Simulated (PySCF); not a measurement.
# [Ac(NH3)3]3+: how settings move a single point

Aim: repeat the single point on relaxed [Ac(NH3)3]3+ with altered settings, some of them bad on purpose. The structure is generated, not taken from experiment.

Method: PBE, Ac Stuttgart RSC 1997 with ECP60, N def2-SVP, H def2-SVP; scalar-relativistic core potentials, no spin–orbit coupling; program: PySCF 2.14.0.

4 further runs of the same task are left out: 2 for a known fault of the program, 2 that didn't finish.

## 1. Where the work starts

13 atoms, charge 3, spin multiplicity 1.

Bond lengths: Ac1–N2 2.650 Å, Ac1–N6 2.650 Å, Ac1–N10 2.650 Å, N2–H3 1.044 Å, N2–H4 1.044 Å, N2–H5 1.044 Å, N6–H7 1.044 Å, N6–H8 1.044 Å, N6–H9 1.044 Å, N10–H11 1.044 Å, N10–H12 1.044 Å, N10–H13 1.044 Å. Angles: N2–Ac1–N6 120.0°, N2–Ac1–N10 120.0°, N6–Ac1–N10 120.0°, Ac1–N2–H3 115.9°, Ac1–N2–H4 115.9°, Ac1–N2–H5 115.9°, H3–N2–H4 102.3°, H3–N2–H5 102.4°, H4–N2–H5 102.4°, Ac1–N6–H7 115.9°, Ac1–N6–H8 115.9°, Ac1–N6–H9 115.9°, H7–N6–H8 102.3°, H7–N6–H9 102.4°, H8–N6–H9 102.4°, Ac1–N10–H11 115.9°, Ac1–N10–H12 115.9°, Ac1–N10–H13 115.9° and more.

As a file:

```xyz
13

Ac    0.00000    0.00000    0.00000
N     2.65049    0.00060    0.00000
H     3.10637   -0.46998    0.81279
H     3.10637   -0.46998   -0.81279
H     3.10613    0.93938    0.00000
N    -1.32576    2.29509    0.00000
H    -1.14617    2.92518    0.81279
H    -1.14617    2.92518   -0.81279
H    -2.36659    2.22029    0.00000
N    -1.32472   -2.29569    0.00000
H    -1.96020   -2.45520    0.81279
H    -1.96020   -2.45520   -0.81279
H    -0.73954   -3.15967    0.00000
```

Formal oxidation states: Ac +3. An earlier session relaxed this geometry at PBE, Ac Stuttgart RSC 1997 with ECP60, N def2-SVP, H def2-SVP (singlet, point group C3h). Its vibrations showed it to be a saddle point, relaxed within its symmetry.

The sound run used a (50, 194) grid (finer on f atoms), a threshold of 1e-8 and at most 55 cycles, and ended at -543.992592 Eh.

## 2. Altered run 1

File run.py (the lines that set the calculation):

```python
mol = gto.M(atom='''
Ac     0.00000     0.00000     0.00000
N      2.49146     0.00056     0.00000
H      2.91998    -0.44178     0.76403
H      2.91998    -0.44178    -0.76403
H      2.91976     0.88302     0.00000
N     -1.24622     2.15738     0.00000
H     -1.07740     2.74967     0.76403
H     -1.07740     2.74967    -0.76403
H     -2.22460     2.08708     0.00000
N     -1.24524    -2.15795     0.00000
H     -1.84258    -2.30789     0.76403
H     -1.84258    -2.30789    -0.76403
H     -0.69516    -2.97009     0.00000''',
    basis={'Ac': 'Stuttgart RSC 1997', 'N': 'def2-SVP', 'H': 'def2-SVP'},
    ecp={'Ac': 'Stuttgart RSC 1997'},
    charge=3, spin=0)
mf = dft.RKS(mol, xc='PBE')
mf.grids.atom_grid = (50, 194)  # f atoms: unpruned, at least (60, 302)
mf = mf.density_fit()  # fitting sets: Ac AutoAux, N def2-universal-JKFIT, H def2-universal-JKFIT
mf.conv_tol = 1e-08; mf.max_cycle = 55
mf.kernel(dm0)  # dm0: free metal ions and neutral atoms
```

The run is started by

```sh
OMP_NUM_THREADS=4 python run.py
```

The log of the run:

```text
init E= -537.251325530617
  HOMO = -1.16084284056531  LUMO = -0.666503301252092  gap/eV = 13.45166
cycle= 1 E= -542.39173364514  delta_E= -5.14  |g|= 2.78  |ddm|=  4.1
cycle= 2 E= -538.150371343628  delta_E= 4.24  |g|= 4.12  |ddm|= 7.43
  HOMO = -0.842241200737798  LUMO = -0.530830472731237  gap/eV = 8.47392
cycle= 3 E= -543.838960882882  delta_E= -5.69  |g|= 0.642  |ddm|= 6.91
  HOMO = -0.831664619592679  LUMO = -0.610085286332839  gap/eV = 6.02948
cycle= 4 E= -543.936607246265  delta_E= -0.0976  |g|= 0.289  |ddm|= 1.82
  HOMO = -0.810514092383083  LUMO = -0.596599895180228  gap/eV = 5.82090
cycle= 5 E= -543.949418617557  delta_E= -0.0128  |g|= 0.113  |ddm|= 1.21
  HOMO = -0.812934056537841  LUMO = -0.592701794129551  gap/eV = 5.99283
cycle= 6 E= -543.951930599182  delta_E= -0.00251  |g|= 0.0323  |ddm|= 0.139
  HOMO = -0.815766367705624  LUMO = -0.593166382714625  gap/eV = 6.05725
cycle= 7 E= -543.952127869744  delta_E= -0.000197  |g|= 0.0029  |ddm|= 0.142
  HOMO = -0.815934529309354  LUMO = -0.593629580226642  gap/eV = 6.04923
cycle= 8 E= -543.952130021265  delta_E= -2.15e-06  |g|= 0.00103  |ddm|= 0.0124
  HOMO = -0.815929252248614  LUMO = -0.593653353452762  gap/eV = 6.04844
cycle= 9 E= -543.952130194548  delta_E= -1.73e-07  |g|= 0.000148  |ddm|= 0.00195
  HOMO = -0.815916450285527  LUMO = -0.593646036978834  gap/eV = 6.04829
cycle= 10 E= -543.95213019759  delta_E= -3.04e-09  |g|= 7.82e-05  |ddm|= 0.000547
  HOMO = -0.815909790568147  LUMO = -0.593645450324182  gap/eV = 6.04812
Extra cycle  E= -543.952130194938  delta_E= 2.65e-09  |g|= 0.000137  |ddm|= 0.000173
converged SCF energy = -543.952130194938
```

It took 12 s on 4 threads of AMD EPYC 7R43 (Zen 3), shared host.

Changed: the scale of all coordinates (0.94). It converges in 10 cycles, +1.101 eV from the sound run, with a largest force component of 3.01 eV/Å. The setting is unsound, so these numbers aren't the compound's.

## 3. Altered run 2

File run.py (the lines that set the calculation):

```python
mol = gto.M(atom='''
Ac     0.00000     0.00000     0.00000
N      2.65049     0.00060     0.00000
H      3.10637    -0.46998     0.81279
H      3.10637    -0.46998    -0.81279
H      3.10613     0.93938     0.00000
N     -1.32576     2.29509     0.00000
H     -1.14617     2.92518     0.81279
H     -1.14617     2.92518    -0.81279
H     -2.36659     2.22029     0.00000
N     -1.32472    -2.29569     0.00000
H     -1.96020    -2.45520     0.81279
H     -1.96020    -2.45520    -0.81279
H     -0.73954    -3.15967     0.00000''',
    basis={'Ac': 'Stuttgart RSC 1997', 'N': 'def2-SVP', 'H': 'def2-SVP'},
    ecp={'Ac': 'Stuttgart RSC 1997'},
    charge=3, spin=0)
mf = dft.RKS(mol, xc='PBE')
mf.grids.atom_grid = (30, 86)  # f atoms: unpruned
mf = mf.density_fit()  # fitting sets: Ac AutoAux, N def2-universal-JKFIT, H def2-universal-JKFIT
mf.conv_tol = 1e-08; mf.max_cycle = 55
mf.kernel(dm0)  # dm0: free metal ions and neutral atoms
```

The run is started by

```sh
OMP_NUM_THREADS=4 python run.py
```

The log of the run:

```text
init E= -537.054483948766
  HOMO = -1.11984063804821  LUMO = -0.645860791448249  gap/eV = 12.89765
cycle= 1 E= -542.381145443383  delta_E= -5.33  |g|= 2.79  |ddm|= 4.04
cycle= 2 E= -536.104779902272  delta_E= 6.28  |g|= 4.32  |ddm|= 9.16
  HOMO = -0.855148860810122  LUMO = -0.508364752504205  gap/eV = 9.43648
cycle= 3 E= -543.823957617817  delta_E= -7.72  |g|= 0.816  |ddm|= 8.97
  HOMO = -0.824241023826327  LUMO = -0.607241264822118  gap/eV = 5.90486
cycle= 4 E= -543.9981390379  delta_E= -0.174  |g|= 0.305  |ddm|= 1.92
  HOMO = -0.791934553920255  LUMO = -0.593179818080101  gap/eV = 5.40839
cycle= 5 E= -544.01445468842  delta_E= -0.0163  |g|= 0.0383  |ddm|=  1.5
  HOMO = -0.792430276576464  LUMO = -0.591133698464921  gap/eV = 5.47756
cycle= 6 E= -544.014576675591  delta_E= -0.000122  |g|= 0.0142  |ddm|= 0.269
  HOMO = -0.792689706006312  LUMO = -0.592300704112178  gap/eV = 5.45286
cycle= 7 E= -544.014617395228  delta_E= -4.07e-05  |g|= 0.00447  |ddm|= 0.0279
  HOMO = -0.792772437264748  LUMO = -0.592651329504269  gap/eV = 5.44557
cycle= 8 E= -544.014620708985  delta_E= -3.31e-06  |g|= 0.0023  |ddm|= 0.00938
  HOMO = -0.792831661684896  LUMO = -0.592663545243802  gap/eV = 5.44685
cycle= 9 E= -544.014621834142  delta_E= -1.13e-06  |g|= 0.000249  |ddm|= 0.00215
  HOMO = -0.792819168389743  LUMO = -0.592634647466024  gap/eV = 5.44730
cycle= 10 E= -544.014621847421  delta_E= -1.33e-08  |g|= 6.15e-05  |ddm|= 0.00101
  HOMO = -0.792817414073188  LUMO = -0.592636639845155  gap/eV = 5.44720
cycle= 11 E= -544.014621848394  delta_E= -9.73e-10  |g|= 7.03e-06  |ddm|= 0.000144
  HOMO = -0.792816506503014  LUMO = -0.592638233591137  gap/eV = 5.44713
Extra cycle  E= -544.014621848369  delta_E= 2.47e-11  |g|= 1.29e-05  |ddm|= 2.88e-05
converged SCF energy = -544.014621848369
```

It took 10 s on 4 threads of AMD EPYC 7R43 (Zen 3), shared host.

Changed: the integration grid, to (30, 86). It converges in 11 cycles, -0.599 eV from the sound run, with a largest force component of 0.04 eV/Å. The setting is unsound, so these numbers aren't the compound's.

## 4. Altered run 3

Edit run.py (the lines that set the calculation) of step 3 so:

```diff
@@ -18,5 +18,5 @@
 mf = dft.RKS(mol, xc='PBE')
-mf.grids.atom_grid = (30, 86)  # f atoms: unpruned
+mf.grids.atom_grid = (50, 194)  # f atoms: unpruned, at least (60, 302)
 mf = mf.density_fit()  # fitting sets: Ac AutoAux, N def2-universal-JKFIT, H def2-universal-JKFIT
 mf.conv_tol = 1e-08; mf.max_cycle = 55
-mf.kernel(dm0)  # dm0: free metal ions and neutral atoms
+mf.kernel(dm0)  # dm0: smeared density
```

The run is started by

```sh
OMP_NUM_THREADS=4 python run.py
```

The log of the run:

```text
init E= -543.954462668985
  HOMO = -0.797237675788538  LUMO = -0.588266231742969  gap/eV = 5.68640
cycle= 1 E= -543.991786301598  delta_E= -0.0373  |g|= 0.052  |ddm|= 0.132
  HOMO = -0.787122007417163  LUMO = -0.596909774169289  gap/eV = 5.17594
cycle= 2 E= -543.9901963628  delta_E= 0.00159  |g|= 0.101  |ddm|= 0.202
  HOMO = -0.793220371771478  LUMO = -0.594033535563881  gap/eV = 5.42015
cycle= 3 E= -543.992579738595  delta_E= -0.00238  |g|= 0.0059  |ddm|= 0.105
  HOMO = -0.792775727369306  LUMO = -0.592621605907503  gap/eV = 5.44647
cycle= 4 E= -543.992591833213  delta_E= -1.21e-05  |g|= 0.00177  |ddm|= 0.017
  HOMO = -0.792948376422789  LUMO = -0.592668044276452  gap/eV = 5.44991
cycle= 5 E= -543.992592354871  delta_E= -5.22e-07  |g|= 8.3e-05  |ddm|= 0.0107
  HOMO = -0.79296528530567  LUMO = -0.592680644371947  gap/eV = 5.45002
cycle= 6 E= -543.99259235631  delta_E= -1.44e-09  |g|= 1.51e-05  |ddm|= 0.00081
  HOMO = -0.792963465829358  LUMO = -0.592677708512195  gap/eV = 5.45005
Extra cycle  E= -543.992592356271  delta_E= 3.94e-11  |g|= 2.14e-05  |ddm|= 9.77e-05
converged SCF energy = -543.992592356271
```

Run time: 9.7 s. Hardware: 4 threads of AMD EPYC 7R43 (Zen 3), shared host.

Changed: the starting guess (smeared density). It converges in 6 cycles, at the sound run's energy within 0.001 eV, with a largest force component of 0.01 eV/Å. The result survives the change.

## 5. Altered run 4

Edit run.py (the lines that set the calculation) of step 4 so:

```diff
@@ -18,5 +18,5 @@
 mf = dft.RKS(mol, xc='PBE')
-mf.grids.atom_grid = (50, 194)  # f atoms: unpruned, at least (60, 302)
+mf.grids.atom_grid = (15, 26)  # f atoms: unpruned
 mf = mf.density_fit()  # fitting sets: Ac AutoAux, N def2-universal-JKFIT, H def2-universal-JKFIT
 mf.conv_tol = 1e-08; mf.max_cycle = 55
-mf.kernel(dm0)  # dm0: smeared density
+mf.kernel(dm0)  # dm0: free metal ions and neutral atoms
```

The run is started by

```sh
OMP_NUM_THREADS=4 python run.py
```

The log of the run:

```text
init E= -537.855092157711
  HOMO = -1.1269364673148  LUMO = -0.654725199192995  gap/eV = 12.84952
cycle= 1 E= -543.312119147276  delta_E= -5.46  |g|= 2.83  |ddm|=  146
  HOMO = -0.570456603548349  LUMO = -0.566658149944874  gap/eV = 0.10336
cycle= 2 E= -536.783495218503  delta_E= 6.53  |g|=  4.4  |ddm|= 21.9
  HOMO = -0.856519842316603  LUMO = -0.504847546276343  gap/eV = 9.56949
cycle= 3 E= -544.803218759101  delta_E= -8.02  |g|= 0.802  |ddm|= 24.2
  HOMO = -0.830605149712181  LUMO = -0.615248775851127  gap/eV = 5.86015
cycle= 4 E= -544.974467677132  delta_E= -0.171  |g|= 0.296  |ddm|= 3.55
  HOMO = -0.80068420347262  LUMO = -0.595967238524956  gap/eV = 5.57063
cycle= 5 E= -544.990161748631  delta_E= -0.0157  |g|= 0.0427  |ddm|=  7.1
  HOMO = -0.79987805911351  LUMO = -0.594774078939123  gap/eV = 5.58116
cycle= 6 E= -544.990260872419  delta_E= -9.91e-05  |g|= 0.0255  |ddm|= 1.76
  HOMO = -0.801193946242326  LUMO = -0.595634914535188  gap/eV = 5.59355
cycle= 7 E= -544.990385644946  delta_E= -0.000125  |g|= 0.00772  |ddm|= 0.0495
  HOMO = -0.801164313604889  LUMO = -0.596174265877369  gap/eV = 5.57806
cycle= 8 E= -544.990398328024  delta_E= -1.27e-05  |g|= 0.00243  |ddm|= 0.0534
  HOMO = -0.801144116913101  LUMO = -0.596240018154031  gap/eV = 5.57572
cycle= 9 E= -544.990399440625  delta_E= -1.11e-06  |g|= 0.00018  |ddm|= 0.0173
  HOMO = -0.801125287899495  LUMO = -0.596212739886395  gap/eV = 5.57595
cycle= 10 E= -544.990399447549  delta_E= -6.92e-09  |g|= 5.15e-05  |ddm|= 0.005
  HOMO = -0.801118164407294  LUMO = -0.596219860526602  gap/eV = 5.57557
Extra cycle  E= -544.990399446592  delta_E= 9.57e-10  |g|= 8.37e-05  |ddm|= 0.00118
converged SCF energy = -544.990399446592
```

It took 9.3 s on 4 threads of AMD EPYC 7R43 (Zen 3), shared host.

Changed: the integration grid, to (15, 26). It converges in 10 cycles, -27.152 eV from the sound run, with a largest force component of 15.17 eV/Å. The setting is unsound, so these numbers aren't the compound's.

## 6. Results

| run | changed | ending | energy change (eV) | cycles | time | usable |
| --- | --- | --- | --- | --- | --- | --- |
| 1 | the scale of all coordinates | converged | +1.101 | 10 | 12 s | no |
| 2 | the integration grid | converged | -0.599 | 11 | 10 s | no |
| 3 | the starting guess | converged | 0.000 | 6 | 9.7 s | yes |
| 4 | the integration grid | converged | -27.152 | 10 | 9.3 s | no |

1 of 4 altered runs gives a usable result. 3 ended normally with numbers unfit to quote.
